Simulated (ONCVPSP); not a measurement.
# An ONCV potential for nitrogen, from input to tests

Task: generate the file, and judge it by its errors in other configurations, its logarithmic derivatives, its ghosts and its cutoff.

Method: ONCVPSP 4.0.1.1 (patched build), PBE, scalar-relativistic.

## 1. The atom and the settings

The settings as typed:

| Property | Result |
| --- | --- |
| element | nitrogen (N, Z = 7) |
| type | optimised norm-conserving Vanderbilt (ONCV) |
| frozen core | [He] |
| valence charge | 5 |
| reference configuration | 2s2 2p3 |
| partial waves | 2s: rc 1.10 bohr, ncon 4, nbas 8, qcut 6.6 1/bohr, 2 projectors, debl 2.2 Ha; 2p: rc 1.70 bohr, ncon 4, nbas 8, qcut 6.7 1/bohr, 2 projectors, debl 1.2 Ha |
| local potential | polynomial inside 0.75 bohr (lpopt 5, dvloc0 6 Ha) |
| core correction | Teter function, fcfact 2.75, rcfact 1.1 |

The outer shells as boxes (Hund's rule for the drawing; the calculation is spin-unpolarised):

```
[He] core
2s [↑↓]
2p [↑ ][↑ ][↑ ]
```

An earlier all-electron run gives the scale for the radii.

All-electron outer shells of the reference configuration (PBE, scalar-relativistic, ld1.x):

| shell | level (eV) | outermost node (bohr) | outermost maximum (bohr) |
| --- | --- | --- | --- |
| 1s | -384.72 | – | 0.15 |
| 2s | -18.58 | 0.32 | 1.02 |
| 2p | -7.09 | – | 0.98 |

## 2. The generation run

Input file N.dat:

```
# ATOM AND REFERENCE CONFIGURATION
# atsym  z   nc   nv     iexc    psfile
  N 7.00    1    2        4      upf
#
#   n    l    f
    1    0    2.00
    2    0    2.00
    2    1    3.00
#
# PSEUDOPOTENTIAL AND OPTIMIZATION
# lmax
    1
#
#   l,   rc,      ep,       ncon, nbas, qcut
    0    1.10    0.00    4    8    6.60
    1    1.70    0.00    4    8    6.70
#
# LOCAL POTENTIAL
# lloc, lpopt,  rc(5),   dvloc0
    4    5    0.75    6.00
#
# VANDERBILT-KLEINMAN-BYLANDER PROJECTORs
# l, nproj, debl
    0    2    2.20
    1    2    1.20
#
# MODEL CORE CHARGE
# icmod, fcfact, rcfact
    3    2.75    1.10
#
# LOG DERIVATIVE ANALYSIS
# epsh1, epsh2, depsh
   -2.00    5.00    0.02
#
# OUTPUT GRID
# rlmax, drl
    6.00    0.01
#
# TEST CONFIGURATIONS
# ncnf
    4
# nvcnf
#   n    l    f
    2
    2    0    2.00
    2    1    2.00
#
    2
    2    0    2.00
    2    1    1.00
#
    2
    2    0    2.00
    2    1    0.00
#
    2
    2    0    1.00
    2    1    0.00
#
```

Started as:

```
$ oncvpsp.x < N.dat > N.out
```

Output in N.out (without the consistency checks and plot data):

```text
ONCVPSP  (Optimized Norm-Conservinng Vanderbilt PSeudopotential)
scalar-relativistic version 4.0.1.1, modified

#   n    l    f        energy (Ha)
    1    0    2.00    -1.4138222E+01
    2    0    2.00    -6.8290674E-01
    2    1    3.00    -2.6054783E-01

Reference configufation results
  iterations    23
  all-electron total energy (Ha)   -5.44530351D+01

Begin loop to  construct optimized pseudo wave functions
and semi-local pseudopoentials for all angular momenta

   Wellstate for l =  0  n =  4
     eigenvalue =   1.5171
     asymptotic potential =   2.0171
     half-point radius =  3.9232

Calculating optimized projector #   1

 for l=   0

    Fraction of norm inside rc  0.412647
    Optimizing pswf for qcut=   6.60 a_B^-1,  ecut=  21.81 Ha
    Residual kinetic energy error=  1.17D-03 Ha

    Energy error per electron        Cutoff
         Ha          eV             Ha
         0.01000     0.27211       14.14
         0.00100     0.02721       22.84
         0.00010     0.00272      121.81
         0.00001     0.00027      148.77

Calculating optimized projector #   2

 for l=   0

    Fraction of norm inside rc  0.068272
    Optimizing pswf for qcut=   6.60 a_B^-1,  ecut=  21.81 Ha
    Residual kinetic energy error=  6.89D-04 Ha

    Energy error per electron        Cutoff
         Ha          eV             Ha
         0.01000     0.27211       11.60
         0.00100     0.02721       20.58
         0.00010     0.00272       42.42
         0.00001     0.00027      102.22

   Wellstate for l =  1  n =  3
     eigenvalue =   0.9395
     asymptotic potential =   1.4395
     half-point radius =  2.9246

Calculating optimized projector #   1

 for l=   1

    Fraction of norm inside rc  0.686571
    Optimizing pswf for qcut=   6.70 a_B^-1,  ecut=  22.42 Ha
    Residual kinetic energy error=  6.57D-05 Ha

    Energy error per electron        Cutoff
         Ha          eV             Ha
         0.01000     0.27211       14.12
         0.00100     0.02721       18.22
         0.00010     0.00272       22.02
         0.00001     0.00027       62.73

Calculating optimized projector #   2

 for l=   1

    Fraction of norm inside rc  0.211332
    Optimizing pswf for qcut=   6.70 a_B^-1,  ecut=  22.42 Ha
    Residual kinetic energy error=  2.65D-04 Ha

    Energy error per electron        Cutoff
         Ha          eV             Ha
         0.01000     0.27211       15.81
         0.00100     0.02721       20.09
         0.00010     0.00272       28.44
         0.00001     0.00027       76.42

Construct Vanderbilt / Kleinmman-Bylander projectors

B matrix Hermiticity error, ll=   0
   1   2   -9.4127E-05

  Orthonormal projector coefficients  6.8977E+00  2.2684E+00

B matrix Hermiticity error, ll=   1
   1   2    5.4965E-05

  Orthonormal projector coefficients -2.7705E+00 -8.4497E-01

Model core correction analysis
  based on d2Exc/dn_idn_j

d2excae - all-electron derivatives

   -5.195951D-02   -4.408260D-02
   -4.408555D-02   -4.150166D-02

d2excps - pseudofunction derivatives with no core correction

   -5.109147D-02   -4.591357D-02
   -4.591546D-02   -4.330205D-02

rms 2nd derivative error    1.635228E-03

rmatch, rhocmatch    0.4663    5.0844

Teter function model core charge with specified parameters

d2excps - pseudofunction derivatives with core correction

   -5.030377D-02   -4.609976D-02
   -4.610089D-02   -4.355940D-02

rms 2nd derivative error    1.943338E-03

Pseudoatom total energy   -9.583208

Diagnostic tests using Vanderbilt-Kleinman-Bylander pseudopotentials
  1 or more projectors used as specified by nproj input data

   l    rcore       rmatch      e in        delta e   norm test  slope test

   0   1.1035545   1.1370608  -0.6829067  -0.0000095   1.0000387   1.0000757
   0   1.1035545   1.1370608   1.5170933   0.0000035   1.0001660   1.0001660

   1   1.7078368   1.7596904  -0.2605478  -0.0000016   1.0000266   1.0000344
   1   1.7078368   1.7596904   0.9394522   0.0000033   1.0000831   1.0000831

 Testing for bound ghosts
   n   l    E NL Schr. Eq   E Basis Diag.   E Cutoff

   1   0       -0.682916       -0.662774    214.22

   2   1       -0.260549       -0.257339    103.57

 Testing for highly-localized positive-energy ghosts
       l    <radius>/rc     E Basis Diag.   E Cutoff

Test configuration 0

   n   l     f        eae           eps        diff
   1   0  2.0000  -14.13822183
   2   0  2.0000   -0.68290674   -0.68291620   -9.46D-06
   2   1  3.0000   -0.26054783   -0.26054941   -1.58D-06

    Total energies and differences
      AE_ref= -5.44530351D+01  AE_tst= -5.44530351D+01  dif=  0.00D+00
      PS_ref= -9.58320797D+00  PS_tst= -9.58320797D+00  dif= -2.31D-14
      PSP excitation error=  2.31D-14

Test configuration 1

   n   l     f        eae           eps        diff
   1   0  2.0000  -14.76144207
   2   0  2.0000   -1.19296401   -1.19227403    6.90D-04
   2   1  2.0000   -0.76027961   -0.75636100    3.92D-03

    Total energies and differences
      AE_ref= -5.44530351D+01  AE_tst= -5.39535657D+01  dif=  4.99D-01
      PS_ref= -9.58320797D+00  PS_tst= -9.08508927D+00  dif=  4.98D-01
      PSP excitation error=  1.35D-03

Test configuration 2

   n   l     f        eae           eps        diff
   1   0  2.0000  -15.57681778
   2   0  2.0000   -1.80659260   -1.79965639    6.94D-03
   2   1  1.0000   -1.37852229   -1.35938537    1.91D-02

    Total energies and differences
      AE_ref= -5.44530351D+01  AE_tst= -5.28932188D+01  dif=  1.56D+00
      PS_ref= -9.58320797D+00  PS_tst= -8.03491168D+00  dif=  1.55D+00
      PSP excitation error=  1.15D-02

Test configuration 3

   n   l     f        eae           eps        diff
   1   0  2.0000  -16.56788995
   2   0  2.0000   -2.50354763   -2.47738685    2.62D-02

    Total energies and differences
      AE_ref= -5.44530351D+01  AE_tst= -5.11629894D+01  dif=  3.29D+00
      PS_ref= -9.58320797D+00  PS_tst= -6.34021583D+00  dif=  3.24D+00
      PSP excitation error=  4.71D-02

Test configuration 4

psatom: WARNING lschvkbb convergence error n,l,iter=   2   1   4
ea(ii),et,emin,emax -2.843757E-01 -3.128133E-01 -3.128133E-01 -3.128133E-01
run_config: WARNING for fully non-local PS atom, stg. 1
 WARNING no output for configuration 5
```

Wall time 2.9 s (1 thread of Neoverse-N1, shared host).

All-electron and pseudo partial waves u(r) = r·R(r), from the program's wave files:

| r (bohr) | 2s AE | 2s PS |
| --- | --- | --- |
| 0.085 | -0.3663 | 0.0755 |
| 0.170 | -0.3447 | 0.1529 |
| 0.255 | -0.1664 | 0.2360 |
| 0.340 | 0.0572 | 0.3279 |
| 0.425 | 0.2741 | 0.4267 |
| 0.510 | 0.4619 | 0.5264 |
| 0.595 | 0.6136 | 0.6220 |
| 0.680 | 0.7287 | 0.7110 |
| 0.765 | 0.8096 | 0.7894 |
| 0.850 | 0.8612 | 0.8497 |
| 0.935 | 0.8881 | 0.8848 |
| 1.020 | 0.8952 | 0.8949 |
| 1.105 | 0.8869 | 0.8868 |
| 1.190 | 0.8669 | 0.8668 |
| 1.275 | 0.8382 | 0.8382 |
| 1.360 | 0.8036 | 0.8035 |
| 1.445 | 0.7649 | 0.7648 |
| 1.530 | 0.7237 | 0.7237 |
| 1.615 | 0.6815 | 0.6815 |
| 1.700 | 0.6390 | 0.6390 |
| 1.785 | 0.5971 | 0.5971 |
| 1.870 | 0.5562 | 0.5562 |
| 1.955 | 0.5168 | 0.5168 |
| 2.040 | 0.4790 | 0.4790 |
| 2.125 | 0.4432 | 0.4432 |
| 2.210 | 0.4093 | 0.4093 |

Densities times 4π (e/bohr³); a dash where the program caps the true core:

| r (bohr) | pseudo valence | true core | model core |
| --- | --- | --- | --- |
| 0.085 | 1.737 | – | 12.81 |
| 0.255 | 2.955 | – | 6.275 |
| 0.425 | 4.59 | 8.617 | 1.337 |
| 0.595 | 5.449 | 1.013 | 0.0823 |
| 0.765 | 5.21 | 0.1251 | 1.912e-05 |
| 0.935 | 4.185 | 0.01589 | 0.0001057 |
| 1.105 | 2.934 | 0.002074 | 1.257e-05 |
| 1.275 | 1.937 | 0.0002763 | 8.625e-08 |
| 1.445 | 1.266 | 3.728e-05 | 7.937e-07 |
| 1.615 | 0.8357 | 5.14e-06 | 0 |
| 1.785 | 0.5541 | 7e-07 | 0 |
| 1.955 | 0.3682 | 1e-07 | 0 |
| 2.125 | 0.2457 | 0 | 0 |

## 3. Transferability, from the output's test configurations

1 test gave no usable energy difference (2s1 2p0).

Excitation and ionisation energies from 2s2 2p3, with the error of the potential.

```tsv
valence configuration	charge	ΔE all-electron (eV)	error AE − PS (meV)
2s2 2p2	+1	13.591	+37
2s2 2p1	+2	42.444	+313
2s2 2p0	+3	89.528	+1282
```

## 4. Does it scatter like the atom?

Taken from the files of the generation run. The phase is arctan(r·R′/R) of the radial function R, unwrapped, with energies in Ha. A pole is an energy at which the radial function vanishes at the test radius. The pseudo phase is shifted by a multiple of π to meet the all-electron one at the reference energy. Levels narrower than the energy grid can be missing from the poles. The last column is the largest difference on the grid between −0.5 and +0.5 Ha.

```tsv
channel	radius (bohr)	reference (Ha)	poles AE	poles PS	window around the reference with phases within 0.05 rad (Ha)	largest difference near zero (rad)
s	1.12	-0.68	3.16	3.16	the whole range	0.000
p	1.73	-0.26	0.37	0.37	the whole range	0.000
```

Phases (rad) along the scan:

| E (Ha) | s AE | s PS | p AE | p PS |
| --- | --- | --- | --- | --- |
| -1.98 | 0.012 | 0.011 | 1.106 | 1.106 |
| -1.62 | -0.279 | -0.279 | 1.006 | 1.006 |
| -1.26 | -0.553 | -0.553 | 0.819 | 0.820 |
| -0.90 | -0.781 | -0.781 | 0.389 | 0.389 |
| -0.54 | -0.957 | -0.957 | -0.520 | -0.520 |
| -0.18 | -1.091 | -1.091 | -1.187 | -1.187 |
| 0.18 | -1.193 | -1.193 | -1.475 | -1.475 |
| 0.54 | -1.273 | -1.273 | -1.641 | -1.641 |
| 0.90 | -1.337 | -1.337 | -1.778 | -1.778 |
| 1.26 | -1.389 | -1.389 | -1.936 | -1.936 |
| 1.62 | -1.433 | -1.433 | -2.184 | -2.184 |
| 1.98 | -1.471 | -1.471 | -2.683 | -2.681 |
| 2.34 | -1.505 | -1.505 | -3.487 | -3.481 |
| 2.70 | -1.535 | -1.535 | -4.032 | -4.027 |
| 3.06 | -1.563 | -1.563 | -4.287 | -4.282 |
| 3.42 | -1.589 | -1.590 | -4.422 | -4.418 |
| 3.78 | -1.615 | -1.615 | -4.506 | -4.502 |
| 4.14 | -1.639 | -1.640 | -4.565 | -4.560 |
| 4.50 | -1.664 | -1.664 | -4.610 | -4.604 |
| 4.86 | -1.689 | -1.690 | -4.646 | -4.639 |

## 5. Convergence and ghost test

From the same output: the cutoffs (Ha) at which the residual kinetic energy of the hardest occupied pseudo-wave falls to 1 and 0.1 mHa per electron are 23 Ha and 122 Ha.

The program's own ghost test: no bound ghost flagged; no localised positive-energy state flagged.

Cutoff (Ha) at which the first wave of each channel reaches a given error (Ha per electron):

| error | s | p |
| --- | --- | --- |
| 1.0e-02 | 14.1 | 14.1 |
| 3.2e-03 | 18.2 | 16.3 |
| 1.0e-03 | 22.8 | 18.2 |
| 3.2e-04 | 63.1 | 19.9 |
| 1.0e-04 | 121.8 | 22.0 |
| 3.2e-05 | 137.6 | 30.9 |
| 1.0e-05 | 148.8 | 62.7 |

## 6. Outcome

```
                                                quantity                                     value
  cutoffs for 1 and 0.1 mHa per electron, occupied waves                          23 Ha and 122 Ha
                                            bound ghosts                                none found
                                          GHOST(+) flags                        none at low energy
                            largest test error (AE − PS)  +1282 meV, for 2s2 2p0 (1 test unsolved)
largest phase difference near zero energy, channels read                                 0.000 rad
 rms error of d²Exc/dn², without and with the model core                         1.64 and 1.94 mHa
```

**Reading.** By total energies transferability is poor: the largest error is 1282 meV on 89.5 eV, for 2s2 2p0. That test lies far up in energy; among those under 40 eV, nearer to bonding, the largest error is 37 meV. Of the tests 1 gave no usable energy difference, which is a warning in itself. It counts as of middling hardness, with 23 Ha needed at the looser tolerance. The tighter tolerance needs 122 Ha, and converged work needs a cutoff nearer that. At the looser tolerance the 2s wave is the slowest; 2p needs 18 Ha. No bound ghost shows below the valence levels. Near zero energy the phases of the channels with partial waves agree within 0.001 rad.
